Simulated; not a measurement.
# Cd2P3: one candidate structure, part 3 of 3

Aim: relax Cd2P3 from this start, A-type sesquioxide type (P-3m1, No. 164), and see where it ends.

DFT r2SCAN, scalar-relativistic, plane waves, PAW.

## Step 4: Full relaxation

input.yaml

```yaml
crystal:
  lattice:
    - [3.9561669299, 0.0, 0.0]
    - [-1.978083465, 3.4261410629, 0.0]
    - [0.0, 0.0, 8.4230753609]
  atoms:
    - { symbol: Cd, position: [0.3333333333, 0.6666666667, 0.1552236072] }
    - { symbol: Cd, position: [0.6666666667, 0.3333333333, 0.8447763928] }
    - { symbol: P, position: [0.0, 0.0, 0.0] }
    - { symbol: P, position: [0.3333333333, 0.6666666667, 0.459713227] }
    - { symbol: P, position: [0.6666666667, 0.3333333333, 0.540286773] }
basis:
  ecutwfc: 500
kpoints:
  mp_grid: { grid: [12, 12, 6] }
hamiltonian:
  xc: r2scan
scf:
  occupations: { method: gaussian, width: 0.1 }
output:
  forces: true
  stress: true
  eigenvalues: true
relax:
  adjacent_minimum: "off"
  f_tol: 0.01
  max_steps: 80
  cell: { stress_tol: 0.05 }
```

Launch:

```console
dft run input.yaml --threads 1 --pin off --max-ram 2560MiB --backend cpu --events-out ev --progress --plain --runs-dir out
```

Log:

```text
Warning: RAYON_NUM_THREADS=1 ignored (pool sized by the plan → 1); use --threads N
Engine: dft, aarch64-unknown-linux-gnu
Pseudopotentials: kind: paw
Pseudopotential: Cd, paw, valence charge 20, recommended cutoff 500 eV (meta_gga), Cd.paw
Pseudopotential: P, paw, valence charge 5, recommended cutoff 500 eV (meta_gga), P.paw
Functional definition: r2SCAN
  parameter k0 = 0.174
  parameter k1 = 0.065
  parameter a1 = 4.9479
  exchange = r2scan_x(k0 = k0, k1 = k1, a1 = a1)
  correlation = r2scan_c
Crystal: 5 atoms, lattice volume = 114.170 Å³
Basis set: ecut = 500 eV, 2893 PW (Γ), exchange–correlation on 120×120×256 points (64 copies of the dense FFT grid, shifted against one another)
Bands: 33, of which v1, the nominal top of the filled ones, is band 28 counted from 1 (27 counted from 0)
Symmetry: 12 space group operations
Space group: P-3m1 (ITA 164), of the structure as read, at distance tolerance 4.9e-5 Å
k-points: 100 of 864
Non-local potential: Cd, projectors of the file, l = 0: 3, l = 1: 2, l = 2: 2, l = 3: 1
Non-local potential: P, projectors of the file, l = 0: 2, l = 1: 2, l = 2: 2
PAW form: soft (Blöchl's): semilocal exchange-correlation on the pseudo side does not see the compensation charge
PAW frozen core: Cd, regenerated for the run's functional (the file was generated under x = pbe(κ = 0.804, μ = 0.2195149727645171), c = pbe(β = 0.06672455060314922))
PAW frozen core: P, regenerated for the run's functional (the file was generated under x = pbe(κ = 0.804, μ = 0.2195149727645171), c = pbe(β = 0.06672455060314922))
PAW one-centre angular grid: Cd, 590 points (default); XC on 160 Gauss nodes
PAW one-centre angular grid: P, 302 points (default); XC on 160 Gauss nodes
Initial density: superposition of atomic densities (neutral atoms: chi_scale 0, normalization atom), corrected by the library's trained network
Initial wavefunctions: pseudopotential atomic-orbital guess
Functional: x = r2scan, c = r2scan; τ floored in thin density (d = 2e-4 eV/Å³)
SCF iter   1: F=—  HF=-18813.412660 eV  |F-HF|=—  |Δ(HF+E_count)|=         —  Δρ=6.22e-3  dr2=1.34e-1  dr2_τ=2.88e-2  ethr=1.77e-3  ⟨swp⟩=7.6  Hψ=14808  notcnv=0
preconditioner: auto → LDOS  [metal: Δε(μ)=0.057 eV  Ē_g=10.281 eV  σ=0.100 eV  W_gap=0.30  n_scr=36 (ndim 8)  ℏωp=21.7 eV  f_vac=0.030  D(μ)=1.37/eV (n_scr^D=2)  β→1.0]
SCF iter   2: F=—  HF=-18813.420994 eV  |F-HF|=—  |Δ(HF+E_count)|=   8.33e-3  Δρ=2.74e-3  dr2=1.09e-2  dr2_τ=8.29e-4  ethr=2.43e-4  ⟨swp⟩=2.0  Hψ=6220  notcnv=0  defer=107
SCF iter   3: F=—  HF=-18813.418545 eV  |F-HF|=—  |Δ(HF+E_count)|=   2.45e-3  Δρ=1.18e-3  dr2=2.32e-3  dr2_τ=1.70e-4  ethr=1.99e-5  ⟨swp⟩=2.1  Hψ=5389  notcnv=0  defer=107
SCF iter   4: F=—  HF=-18813.417915 eV  |F-HF|=—  |Δ(HF+E_count)|=   6.30e-4  Δρ=2.25e-4  dr2=9.57e-5  dr2_τ=3.29e-6  ethr=4.21e-6  ⟨swp⟩=2.0  Hψ=4908  notcnv=0  defer=107
SCF iter   5: F=—  HF=-18813.417894 eV  |F-HF|=—  |Δ(HF+E_count)|=   2.08e-5  Δρ=5.82e-5  dr2=4.56e-6  dr2_τ=1.12e-7  ethr=1.74e-7  ⟨swp⟩=2.0  Hψ=5085  notcnv=0  defer=107
SCF iter   6: F=—  HF=-18813.417894 eV  |F-HF|=—  |Δ(HF+E_count)|=   1.88e-8  Δρ=1.07e-5  dr2=1.02e-7  dr2_τ=1.05e-8  ethr=8.30e-9  ⟨swp⟩=2.1  Hψ=6084  notcnv=0  defer=107
SCF iter   7: F=-18813.417894 eV  HF=-18813.417894 eV  |F-HF|=3.25e-8  |Δ(HF+E_count)|=   3.93e-8  Δρ=6.68e-6  dr2=4.33e-8  dr2_τ=2.06e-9  ethr=1.82e-10  ⟨swp⟩=11.2  Hψ=16497  notcnv=0
SCF 1 converged in 7 iterations: F = -18813.417894 eV  dr2 = 4.33e-8
relax step   1: F+E_penalty+E_count = -18813.41789387 eV  Δ(F+E_penalty+E_count) = +0.000e0 eV  max|allowed force component| = 2.594e-1 eV/Å  Δτ_max = 0.0000 Å  P = -0.216 GPa  Ω = 114.170 Å³  (7 SCF iters, dr2 threshold 1.00e-7 eV, accepted)
Crystal: 5 atoms, lattice volume = 114.121 Å³
Basis set: ecut = 500 eV, 2869 PW (Γ), exchange–correlation on 120×120×256 points (64 copies of the dense FFT grid, shifted against one another)
Initial density: handed on by an earlier stage of this run
Initial wavefunctions: those handed on with the density
iter 1 solved again at ethr=6.83e-6 eV; its pass at ethr=3.10e-3 eV (dr2=3.75e-3 eV) is discarded
SCF iter   1: F=—  HF=-18813.317174 eV  |F-HF|=—  |Δ(HF+E_count)|=         —  Δρ=2.19e-3  dr2=3.94e-3  dr2_τ=2.15e-1  ethr=6.83e-6  ⟨swp⟩=2.8  Hψ=16159  notcnv=0
preconditioner: auto → LDOS  [metal: Δε(μ)=0.044 eV  Ē_g=10.283 eV  σ=0.100 eV  W_gap=0.24  n_scr=36 (ndim 8)  ℏωp=21.7 eV  f_vac=0.032  D(μ)=1.04/eV (n_scr^D=2)  β→1.0]
SCF iter   2: F=—  HF=-18813.429805 eV  |F-HF|=—  |Δ(HF+E_count)|=   1.13e-1  Δρ=1.61e-3  dr2=5.31e-3  dr2_τ=1.04e-4  ethr=6.83e-6  ⟨swp⟩=3.1  Hψ=7197  notcnv=0
SCF iter   3: F=—  HF=-18813.428349 eV  |F-HF|=—  |Δ(HF+E_count)|=   1.46e-3  Δρ=7.62e-4  dr2=7.14e-4  dr2_τ=1.68e-5  ethr=6.83e-6  ⟨swp⟩=2.0  Hψ=5071  notcnv=0
SCF iter   4: F=—  HF=-18813.428376 eV  |F-HF|=—  |Δ(HF+E_count)|=   2.68e-5  Δρ=3.84e-4  dr2=7.98e-5  dr2_τ=8.41e-6  ethr=1.30e-6  ⟨swp⟩=2.0  Hψ=6048  notcnv=0
SCF iter   5: F=—  HF=-18813.428355 eV  |F-HF|=—  |Δ(HF+E_count)|=   2.04e-5  Δρ=7.01e-5  dr2=5.69e-6  dr2_τ=7.49e-8  ethr=1.45e-7  ⟨swp⟩=2.0  Hψ=5427  notcnv=0
SCF iter   6: F=-18813.428354 eV  HF=-18813.428355 eV  |F-HF|=2.58e-7  |Δ(HF+E_count)|=   9.59e-7  Δρ=1.91e-5  dr2=3.24e-7  dr2_τ=1.54e-8  ethr=9.09e-10  ⟨swp⟩=6.2  Hψ=17800  notcnv=0
SCF 2 converged in 6 iterations: F = -18813.428354 eV  dr2 = 3.24e-7
relax step   2: F+E_penalty+E_count = -18813.42835425 eV  Δ(F+E_penalty+E_count) = -1.046e-2 eV  max|allowed force component| = 3.822e-2 eV/Å  Δτ_max = 0.0288 Å  P = -0.372 GPa  Ω = 114.121 Å³  energy of the carried Pulay correction = +1.332e-5 eV  (6 SCF iters, dr2 threshold 5.00e-7 eV, accepted)
Crystal: 5 atoms, lattice volume = 113.623 Å³
iter 1 solved again at ethr=3.55e-7 eV; its pass at ethr=3.10e-3 eV (dr2=1.95e-4 eV) is discarded
SCF iter   1: F=—  HF=-18813.424785 eV  |F-HF|=—  |Δ(HF+E_count)|=         —  Δρ=4.34e-4  dr2=2.06e-4  dr2_τ=7.00e-3  ethr=3.55e-7  ⟨swp⟩=3.0  Hψ=17646  notcnv=0
preconditioner: auto → LDOS  [metal: Δε(μ)=0.044 eV  Ē_g=10.305 eV  σ=0.100 eV  W_gap=0.24  n_scr=36 (ndim 8)  ℏωp=21.8 eV  f_vac=0.031  D(μ)=1.02/eV (n_scr^D=2)  β→1.0]
SCF iter   2: F=—  HF=-18813.429731 eV  |F-HF|=—  |Δ(HF+E_count)|=   4.95e-3  Δρ=3.85e-4  dr2=1.90e-4  dr2_τ=3.62e-6  ethr=3.55e-7  ⟨swp⟩=3.0  Hψ=6232  notcnv=0
SCF iter   3: F=—  HF=-18813.429681 eV  |F-HF|=—  |Δ(HF+E_count)|=   4.99e-5  Δρ=1.34e-4  dr2=2.06e-5  dr2_τ=6.18e-7  ethr=3.46e-7  ⟨swp⟩=2.0  Hψ=5039  notcnv=0
SCF iter   4: F=—  HF=-18813.429684 eV  |F-HF|=—  |Δ(HF+E_count)|=   3.16e-6  Δρ=5.88e-5  dr2=3.47e-6  dr2_τ=2.82e-7  ethr=3.75e-8  ⟨swp⟩=2.2  Hψ=5292  notcnv=0
SCF iter   5: F=-18813.429683 eV  HF=-18813.429683 eV  |F-HF|=1.32e-7  |Δ(HF+E_count)|=   1.09e-6  Δρ=1.69e-5  dr2=2.10e-7  dr2_τ=6.42e-9  ethr=9.09e-10  ⟨swp⟩=5.8  Hψ=17506  notcnv=0
SCF 3 converged in 5 iterations: F = -18813.429683 eV  dr2 = 2.10e-7
relax step   3: F+E_penalty+E_count = -18813.42968293 eV  Δ(F+E_penalty+E_count) = -1.329e-3 eV  max|allowed force component| = 4.991e-3 eV/Å  Δτ_max = 0.0045 Å  P = -0.072 GPa  Ω = 113.623 Å³  energy of the carried Pulay correction = +1.488e-4 eV  (5 SCF iters, dr2 threshold 5.00e-7 eV, accepted)
Crystal: 5 atoms, lattice volume = 113.503 Å³
iter 1 solved again at ethr=2.50e-8 eV; its pass at ethr=3.10e-3 eV (dr2=1.38e-5 eV) is discarded
SCF iter   1: F=—  HF=-18813.429493 eV  |F-HF|=—  |Δ(HF+E_count)|=         —  Δρ=1.18e-4  dr2=1.54e-5  dr2_τ=3.94e-4  ethr=2.50e-8  ⟨swp⟩=3.0  Hψ=17386  notcnv=0
preconditioner: auto → LDOS  [metal: Δε(μ)=0.055 eV  Ē_g=10.309 eV  σ=0.100 eV  W_gap=0.29  n_scr=36 (ndim 8)  ℏωp=21.8 eV  f_vac=0.032  D(μ)=1.00/eV (n_scr^D=2)  β→1.0]
SCF iter   2: F=—  HF=-18813.429771 eV  |F-HF|=—  |Δ(HF+E_count)|=   2.78e-4  Δρ=1.12e-4  dr2=1.34e-5  dr2_τ=2.41e-7  ethr=2.50e-8  ⟨swp⟩=2.8  Hψ=6172  notcnv=0
SCF iter   3: F=—  HF=-18813.429767 eV  |F-HF|=—  |Δ(HF+E_count)|=   3.86e-6  Δρ=3.13e-5  dr2=1.14e-6  dr2_τ=3.25e-8  ethr=2.44e-8  ⟨swp⟩=2.0  Hψ=5086  notcnv=0
SCF iter   4: F=—  HF=-18813.429767 eV  |F-HF|=—  |Δ(HF+E_count)|=   1.49e-7  Δρ=1.06e-5  dr2=1.47e-7  dr2_τ=9.24e-9  ethr=2.08e-9  ⟨swp⟩=2.0  Hψ=5143  notcnv=0
SCF iter   5: F=-18813.429767 eV  HF=-18813.429767 eV  |F-HF|=9.19e-9  |Δ(HF+E_count)|=   3.79e-8  Δρ=4.38e-6  dr2=1.19e-8  dr2_τ=8.63e-10  ethr=7.31e-11  ⟨swp⟩=7.1  Hψ=15348  notcnv=0
SCF 4 converged in 5 iterations: F = -18813.429767 eV  dr2 = 1.19e-8
relax step   4: F+E_penalty+E_count = -18813.42976728 eV  Δ(F+E_penalty+E_count) = -8.436e-5 eV  max|allowed force component| = 2.399e-3 eV/Å  Δτ_max = 0.0010 Å  P = +0.002 GPa  Ω = 113.503 Å³  energy of the carried Pulay correction = +1.813e-4 eV  (5 SCF iters, dr2 threshold 4.02e-8 eV, accepted)
Initial wavefunctions: pseudopotential atomic-orbital guess (no wavefunctions were taken with the density)
iter 1 solved again at ethr=7.40e-8 eV; its pass at ethr=3.10e-3 eV (dr2=4.07e-5 eV) is discarded
SCF iter   1: F=—  HF=-18813.429598 eV  |F-HF|=—  |Δ(HF+E_count)|=         —  Δρ=1.12e-5  dr2=2.45e-8  dr2_τ=2.81e-7  ethr=7.40e-8  ⟨swp⟩=5.0  Hψ=25400  notcnv=0
preconditioner: auto → LDOS  [metal: Δε(μ)=0.056 eV  Ē_g=10.309 eV  σ=0.100 eV  W_gap=0.30  n_scr=36 (ndim 8)  ℏωp=21.8 eV  f_vac=0.032  D(μ)=0.99/eV (n_scr^D=2)  β→1.0]
SCF iter   2: F=—  HF=-18813.429598 eV  |F-HF|=—  |Δ(HF+E_count)|=   1.98e-7  Δρ=2.82e-6  dr2=8.85e-9  dr2_τ=4.53e-10  ethr=4.46e-11  ⟨swp⟩=3.4  Hψ=7804  notcnv=0
SCF iter   3: F=—  HF=-18813.429598 eV  |F-HF|=—  |Δ(HF+E_count)|=   2.21e-9  Δρ=1.55e-6  dr2=1.88e-9  dr2_τ=9.79e-11  ethr=1.61e-11  ⟨swp⟩=2.0  Hψ=5869  notcnv=0
SCF iter   4: F=—  HF=-18813.429598 eV  |F-HF|=—  |Δ(HF+E_count)|=  6.11e-10  Δρ=2.92e-7  dr2=7.68e-11  dr2_τ=9.60e-12  ethr=3.42e-12  ⟨swp⟩=2.3  Hψ=5670  notcnv=0
SCF iter   5: F=-18813.429598 eV  HF=-18813.429598 eV  |F-HF|=7.28e-12  |Δ(HF+E_count)|=  2.18e-11  Δρ=6.39e-8  dr2=3.26e-12  dr2_τ=1.04e-13  ethr=1.00e-12  ⟨swp⟩=7.3  Hψ=15076  notcnv=0
SCF 5 converged in 5 iterations: F = -18813.429598 eV  dr2 = 3.26e-12
relax step   5: F+E_penalty+E_count = -18813.42959835 eV  Δ(F+E_penalty+E_count) = +1.689e-4 eV  max|allowed force component| = 2.399e-3 eV/Å  Δτ_max = 0.0000 Å  P = +0.001 GPa  Ω = 113.503 Å³  stress off target by 1.46e-2 GPa  SCF on the basis re-selected at this cell (its energy is not comparable with the rows above)  (5 SCF iters)
basis re-selected at this cell: Δ(F+E_penalty+E_count) = +1.689e-4 eV, ΔP = -0.001 GPa vs the last step (what re-selecting the basis moved, of the pressure what is left beyond the Pulay correction that the steps carried, after the strain that the cell walked since its last selection, with what the two solves' SCF thresholds leave and, on support functions, any second-order correction that the steps lacked; it is no measure of the basis error at this ecutwfc). This SCF's stress stands 1.46e-2 GPa from its target on what of the cell is left free (relax.cell.stress_tol is 5.00e-2 GPa) and its largest allowed force component is 2.40e-3 eV/Å (relax.f_tol is 1.00e-2 eV/Å): within both
SCF converged after 5 iterations
Free energy (F): -18813.429598 eV
Harris-Foulkes:  -18813.429598 eV  (|F-HF|=7.28e-12)
Internal energy: -18813.424625 eV  (E = F + TS)
E sigma→0 (E₀):  -18813.427111 eV
Entropy (-TS):   -0.004974 eV (-0.995 meV/atom)
Fermi energy:    8.469534 eV
--- Per-component energies (eV) ---
  E_band       = -1025.007331
  E_kinetic    = 1217.719223
  E_local      = -8956.814636  (includes V_loc(G=0)·N_el)
  E_nonlocal   = 167.728170
  E_hartree    = 4165.995309
  E_xc         = -510.635817
  E_vxc        = -686.031644  (∫ρ·V_xc dr)
  E_paw        = -9937.928817  (= ΣΔE_a)
  E_vpaw       = -1143.406359  (= ΣTr[D̂ρ^β])
  E_aug_tail   = 0.000013  (compensation charges beyond the density's cutoff)
  E_vtau       = 43.807088  (kinetic-family band-sum trace: ∫τ·v_τ [+ j·A + Jᵃ·Aᵃ] dr)
  E_ewald      = -4958.086001
  E_core_change = -1.402068  (= ΣΔE_core)
  E_smearing   = -0.004974  (= −TS)
  E_closure    = -0.000000  (closes the sum)
  Σ components = -18813.429598   (vs F -18813.429598, Δ=0.00e0)
--- Forces (eV/Å), atoms counted from 1 ---
  atom   1  Cd     0.00000000     0.00000000     0.00180989
  atom   2  Cd    -0.00000000    -0.00000000    -0.00180989
  atom   3  P     -0.00000000    -0.00000000     0.00000000
  atom   4  P     -0.00000000    -0.00000000    -0.00239852
  atom   5  P      0.00000000     0.00000000     0.00239852
  max |Σ_I F_I| component: 2.22e-16 eV/Å
--- Stress (GPa, compression-positive) ---
        0.009255       0.000000       0.000000
       -0.000000       0.009255       0.000000
        0.000000       0.000000      -0.014565
  P = ⅓ Tr σ = 0.0013 GPa (0.013 kbar)
--- Band table (eV; the first three rows and the last of 100) ---
  k-point 0: bands = ["-96.9269", "-96.9267", "-57.0818", "-57.0818", "-57.0808", "-57.0808", "-57.0676", "-57.0641", "-5.9661", "-3.0968", "-0.9535", "-0.6828", "-0.6828", "-0.4631", "-0.4631", "-0.3950", "-0.3708", "-0.3708", "-0.1726", "-0.1726", "1.1891", "4.7526", "4.7526", "5.1370", "6.6124", "6.7220", "8.6605", "8.6605", "9.7067", "9.7067", "11.0987", "13.1147", "13.9753"]
  k-point 1: bands = ["-96.9269", "-96.9267", "-57.0818", "-57.0818", "-57.0808", "-57.0808", "-57.0676", "-57.0641", "-5.9640", "-3.1071", "-0.9365", "-0.6837", "-0.6837", "-0.4619", "-0.4619", "-0.4616", "-0.3701", "-0.3701", "-0.1737", "-0.1737", "1.3589", "4.7525", "4.7525", "4.8324", "6.0790", "7.6098", "8.6763", "8.6763", "9.6835", "9.6835", "11.0055", "13.1289", "13.9195"]
  k-point 2: bands = ["-96.9269", "-96.9267", "-57.0818", "-57.0818", "-57.0808", "-57.0808", "-57.0676", "-57.0641", "-5.9598", "-3.1275", "-0.8903", "-0.6853", "-0.6853", "-0.5888", "-0.4597", "-0.4597", "-0.3685", "-0.3685", "-0.1760", "-0.1760", "1.7400", "4.1910", "4.7522", "4.7522", "5.9078", "8.5616", "8.7100", "8.7100", "9.6349", "9.6349", "10.7189", "13.1745", "13.6812"]
  k-point 99: bands = ["-96.9268", "-96.9268", "-57.0827", "-57.0820", "-57.0820", "-57.0812", "-57.0657", "-57.0657", "-3.1808", "-3.1808", "-2.6651", "-0.5485", "-0.5485", "-0.4390", "-0.4145", "-0.4145", "-0.4067", "-0.2460", "-0.2108", "-0.2108", "1.1634", "2.3234", "3.8938", "3.8938", "5.8515", "5.8515", "6.7986", "9.9964", "9.9964", "10.8298", "11.7124", "11.7124", "13.6539"]
--- Relaxed structure (4 steps of the walk, 4 accepted, 1 SCFs on fresh bases) ---
  F+E_penalty+E_count = -18813.42959835 eV   max|allowed force component| = 2.399e-3 eV/Å   (the final SCF, on the basis selected at the relaxed cell)
  cell:  # Å, volume = 113.5034 Å³
    - [3.9588651262363364, 2.8887279819963817e-11, -9.528099239970052e-19]
    - [-1.9794325631431853, 3.4284777694625124, 4.764049619985005e-19]
    - [-2.028627693586533e-18, -1.4811733692908027e-29, 8.362513869284633]
  atoms:
    - { symbol: Cd, position: [0.3333333333333333, 0.6666666666666666, 0.15791042964372862] }
    - { symbol: Cd, position: [0.6666666666666667, 0.33333333333333337, 0.8420895703562716] }
    - { symbol: P, position: [3.4862413821751406e-34, 3.897421044809086e-34, -8.741070651472451e-35] }
    - { symbol: P, position: [0.3333333333333333, 0.6666666666666666, 0.46371942084330686] }
    - { symbol: P, position: [0.6666666666666667, 0.33333333333333337, 0.5362805791566935] }
```

It took 4 min on 1 thread of Arm Neoverse V1, shared host; peak memory 0.83 GiB.

Step by step:

| step | energy from step 1 (eV/cell) | largest force component (eV/Å) | pressure (GPa) | volume (Å³) |
| --- | --- | --- | --- | --- |
| 1 | 0.0000 | 0.2594 | -0.22 | 114.17 |
| 2 | -0.0105 | 0.0382 | -0.37 | 114.12 |
| 3 | -0.0118 | 0.0050 | -0.07 | 113.62 |
| 4 | -0.0119 | 0.0024 | 0.00 | 113.50 |
| 5 | -0.0117 | 0.0024 | 0.00 | 113.50 |

Step 1 is the start. Step 5 repeats the geometry before it on a plane-wave basis chosen anew for that cell, so its energy need not be comparable with the rows above.

|  | before | after | change |
| --- | --- | --- | --- |
| a (Å) | 3.956 | 3.959 | +0.1 % |
| b (Å) | 3.956 | 3.959 | +0.1 % |
| c (Å) | 8.423 | 8.363 | -0.7 % |
| volume (Å³/atom) | 22.83 | 22.70 | -0.6 % |
| shortest distance (Å) | 2.383 | 2.365 | -0.8 % |
| space group (0.01 Å) | P-3m1 | P-3m1 | same |

The run keeps the 12 symmetry operations of the start, so it could not have lowered the symmetry.

## Step 5: Results

This closing draws on all 3 parts. Changes of volume or cell count from the first structure of part 1.

Formation energies count from the elements, computed with the same settings in runs not shown here.

| quantity | value |
| --- | --- |
| cell | a = 3.959 Å, b = 3.959 Å, c = 8.363 Å, α = 90.00°, β = 90.00°, γ = 120.00° |
| space group | P-3m1 (No. 164) |
| volume | 22.70 Å³/atom |
| gap on the mesh | none (metal) |
| formation energy from the elements | +0.085 eV/atom |

The space group stayed P-3m1, and from the first guess the volume went from 19.44 to 22.70 Å³/atom. The formation energy of +0.09 eV/atom is positive, so the elements lie lower than this structure; another structure of the compound can lie lower.
